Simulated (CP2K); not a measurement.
# PM6 run of GeBrCl (SMILES [Cl][Ge][Br])

Aim: the energy change on altering one bond length of GeBrCl at PM6, from 2 runs. 

Program for the calculation: CP2K 2026.2.

3 further runs of the same task are left out: 3 set aside as unsound or not needed.

## Step 1: The system as given

GeBrCl: 3 atoms, total charge 0, spin state singlet. SMILES: `[Cl][Ge][Br]`. The shape is that of a PBE0-D4/def2-TZVP optimisation.

Bond lengths: Cl1–Ge2 2.181 Å, Ge2–Br3 2.342 Å. Angles: Cl1–Ge2–Br3 100.5°.

## Step 2: Energy and gradient at PM6

Input file qs.inp:

```
&GLOBAL
  PROJECT_NAME qs
  RUN_TYPE ENERGY_FORCE
  PRINT_LEVEL MEDIUM
&END GLOBAL

&FORCE_EVAL
  METHOD Quickstep
  &DFT
    CHARGE 0
    MULTIPLICITY 1
    &QS
      METHOD PM6
      EPS_DEFAULT 1.0E-10
      &SE
        &COULOMB
          CUTOFF [angstrom] 50
          RC_RANGE [angstrom] 0
        &END COULOMB
        &EXCHANGE
          CUTOFF [angstrom] 50
          RC_RANGE [angstrom] 0
        &END EXCHANGE
      &END SE
    &END QS
    # cluster boundary conditions
    &POISSON
      PERIODIC NONE
      POISSON_SOLVER ANALYTIC
    &END POISSON
    # SCF settings
    &SCF
      SCF_GUESS ATOMIC
      EPS_SCF 1.0E-07
      MAX_SCF 150
      ADDED_MOS 2
      &DIAGONALIZATION
        ALGORITHM STANDARD
      &END DIAGONALIZATION
      &MIXING
        METHOD DIRECT_P_MIXING
        ALPHA 0.4
      &END MIXING
    &END SCF
    &PRINT
      &MOMENTS
        PERIODIC F
        REFERENCE COM
        MAX_MOMENT 1
      &END MOMENTS
      &MO ON
        ENERGIES T
        OCCUPATION_NUMBERS T
        NDIGITS 6
        &EACH
          QS_SCF 0
        &END EACH
        ADD_LAST NUMERIC
      &END MO
      &HIRSHFELD OFF
      &END HIRSHFELD
    &END PRINT
  &END DFT
  # atoms, cell and kinds
  &SUBSYS
    &CELL
      ABC [angstrom] 11.3 13.5 10.9
      PERIODIC NONE
    &END CELL
    &COORD
      Cl     0.416900     1.650900     0.399000
      Ge    -0.850800     0.093400    -0.452200
      Br     0.423000    -1.809000     0.040000
    &END COORD
    &TOPOLOGY
      &CENTER_COORDINATES
      &END CENTER_COORDINATES
    &END TOPOLOGY
  &END SUBSYS
  # extra output
  &PRINT
    &FORCES ON
    &END FORCES
  &END PRINT
&END FORCE_EVAL
```

Command:

```
$ OMP_NUM_THREADS=1 cp2k.psmp -i qs.inp -o qs.out
```

The log of the run:

```text
CP2K| version string:                                       CP2K version 2026.2
[...]
 GLOBAL| Method name                                                        CP2K
[...]
 GLOBAL| Run type                                                   ENERGY_FORCE
[...]
                             - Atoms:                                          3
[...]
                             - Spherical basis functions:                     22
[...]
 Number of electrons:                                                         18
[...]
     1 P_Mix/Diag. 0.40E+00    0.0     0.85518885       -19.3101701151 -1.93E+01
[...]
    19 DIIS/Diag.  0.43E-07    0.0     0.00000005       -20.7213671743  1.07E-14
  *** SCF run converged in    19 steps ***
  Core-core repulsion energy [eV]:                            473.88067847124984
  Core Hamiltonian energy [eV]:                              -886.41960741608409
  Two-electron integral energy [eV]:                         -302.63629453620905
  Electronic energy [eV]:                                   -1037.73775468418876
  Total energy [eV]:                                         -563.85707621293875
  Atomic reference energy [eV]:                               562.84065035971628
  Heat of formation [kcal/mol]:                               -23.43933886290962
[...]
 SE_DIPOLE| Moment [Debye]          2.13378247      -0.24556639       1.13249435
 SE_DIPOLE| Derivative [a.u.]       0.00000000       0.00000000       0.00000000
 ENERGY| Total FORCE_EVAL ( QS ) energy [hartree]            -20.721367174315315
 FORCES| Atomic forces [hartree/bohr]
 FORCES|   Atom     x               y               z               |f|
 FORCES|      1 -1.94281471E-03  1.26268467E-03 -9.22327953E-04   2.49391067E-03
 FORCES|      2  1.98850255E-03  2.30122898E-03  1.32033023E-03   3.31557976E-03
 FORCES|      3 -4.56878447E-05 -3.56391365E-03 -3.98002273E-04   3.58635940E-03
 FORCES| Sum     0.00000000E+00 -1.11022302E-16  1.38777878E-16
 FORCES| Total atomic force                                       1.77722399E-16
[...]
```

Wall time 0.22 s (1 thread of Arm Neoverse V2, shared host).

## Step 3: The distorted shape, same level

Input file job.inp:

```
&GLOBAL
    PROJECT_NAME job
    RUN_TYPE ENERGY_FORCE
    PRINT_LEVEL MEDIUM
&END GLOBAL

&FORCE_EVAL
    METHOD QUICKSTEP
    &DFT
        &QS
            METHOD PM6
            EPS_DEFAULT 1.0E-10
            &SE
                &COULOMB
                    CUTOFF [angstrom] 50
                    RC_RANGE [angstrom] 0
                &END COULOMB
                &EXCHANGE
                    CUTOFF [angstrom] 50
                    RC_RANGE [angstrom] 0
                &END EXCHANGE
            &END SE
        &END QS
        &POISSON
            PERIODIC NONE
            POISSON_SOLVER ANALYTIC
        &END POISSON
        &SCF
            SCF_GUESS ATOMIC
            EPS_SCF 1.0E-07
            MAX_SCF 150
            ADDED_MOS 2
            &DIAGONALIZATION
                ALGORITHM STANDARD
            &END DIAGONALIZATION
            &MIXING
                METHOD DIRECT_P_MIXING
                ALPHA 0.4
            &END MIXING
        &END SCF
        &PRINT
            &MOMENTS
                PERIODIC F
                REFERENCE COM
                MAX_MOMENT 1
            &END MOMENTS
            &MO ON
                ENERGIES T
                OCCUPATION_NUMBERS T
                NDIGITS 6
                &EACH
                    QS_SCF 0
                &END EACH
                ADD_LAST NUMERIC
            &END MO
            &HIRSHFELD OFF
            &END HIRSHFELD
        &END PRINT
    &END DFT
    &SUBSYS
        &CELL
            ABC 12 14.6 10.9
            PERIODIC NONE
        &END CELL
        &COORD
            Cl    -0.347405     2.792377     0.103670
            Ge    -1.615105     1.234877    -0.747530
            Br     0.423000    -1.809000     0.040000
        &END COORD
        &TOPOLOGY
            &CENTER_COORDINATES
            &END CENTER_COORDINATES
        &END TOPOLOGY
    &END SUBSYS
    &PRINT
        &FORCES ON
        &END FORCES
    &END PRINT
&END FORCE_EVAL
```

Command:

```
$ OMP_NUM_THREADS=1 cp2k.psmp -i job.inp -o job.out
```

The log of the run:

```text
CP2K| version string:                                       CP2K version 2026.2
[...]
 GLOBAL| Method name                                                        CP2K
[...]
 GLOBAL| Run type                                                   ENERGY_FORCE
[...]
                             - Atoms:                                          3
[...]
                             - Spherical basis functions:                     22
[...]
 Number of electrons:                                                         18
[...]
     1 P_Mix/Diag. 0.40E+00    0.0     0.93646856       -19.4210107218 -1.94E+01
[...]
    23 DIIS/Diag.  0.29E-07    0.0     0.00000007       -20.6387897103 -2.13E-14
  *** SCF run converged in    23 steps ***
  Core-core repulsion energy [eV]:                            391.19079835786698
  Core Hamiltonian energy [eV]:                              -891.04967788062083
  Two-electron integral energy [eV]:                         -123.50229923789242
  Electronic energy [eV]:                                    -952.80082749956705
  Total energy [eV]:                                         -561.61002914170012
  Atomic reference energy [eV]:                               562.84065035971628
  Heat of formation [kcal/mol]:                                28.37880170945913
[...]
 SE_DIPOLE| Moment [Debye]          8.33611061      -9.52849063       3.52701472
 SE_DIPOLE| Derivative [a.u.]       0.00000000       0.00000000       0.00000000
 ENERGY| Total FORCE_EVAL ( QS ) energy [hartree]            -20.638789710299370
 FORCES| Atomic forces [hartree/bohr]
 FORCES|   Atom     x               y               z               |f|
 FORCES|      1 -6.98337509E-03 -8.39532489E-03 -4.66968559E-03   1.18766566E-02
 FORCES|      2  2.25585268E-02 -1.47511686E-02  1.06999876E-02   2.89995489E-02
 FORCES|      3 -1.55751517E-02  2.31464934E-02 -6.03030197E-03   2.85431262E-02
 FORCES| Sum    -2.77555756E-17 -1.38777878E-16 -1.38777878E-17
 FORCES| Total atomic force                                       1.42205008E-16
[...]
```

It took 0.22 s on 1 thread of Arm Neoverse V2, shared host.

## Step 4: What came out

Level: PM6.

| quantity | value |
| --- | --- |
| first shape: total energy | -20.72137 Eh |
| first shape: dipole moment | 2.43 D |
| first shape: HOMO energy | -9.50 eV |
| first shape: LUMO energy | -2.05 eV |
| first shape: HOMO–LUMO gap | 7.45 eV |
| first shape: heat of formation | -23.4 kcal/mol |
| first shape: largest force on an atom | 0.184 eV/Å |
| distorted shape: total energy | -20.63879 Eh |
| distorted shape: dipole moment | 13.14 D |
| distorted shape: HOMO energy | -8.14 eV |
| distorted shape: LUMO energy | -3.04 eV |
| distorted shape: HOMO–LUMO gap | 5.10 eV |
| distorted shape: heat of formation at this unrelaxed shape | 28.4 kcal/mol |
| distorted shape: largest force on an atom | 1.491 eV/Å |
| energy change with the Ge2–Br3 bond stretched from 2.342 to 3.747 Å | 2.247 eV |

In words: One bond (distorted shape) is far stretched, which a spin-restricted single reference describes badly. With the Ge2–Br3 bond stretched from 2.342 to 3.747 Å the energy rises by 2.25 eV (217 kJ/mol). The first shape isn't relaxed at this level, so the change isn't measured from a minimum. A restricted reference can't describe the breaking bond well at this length.
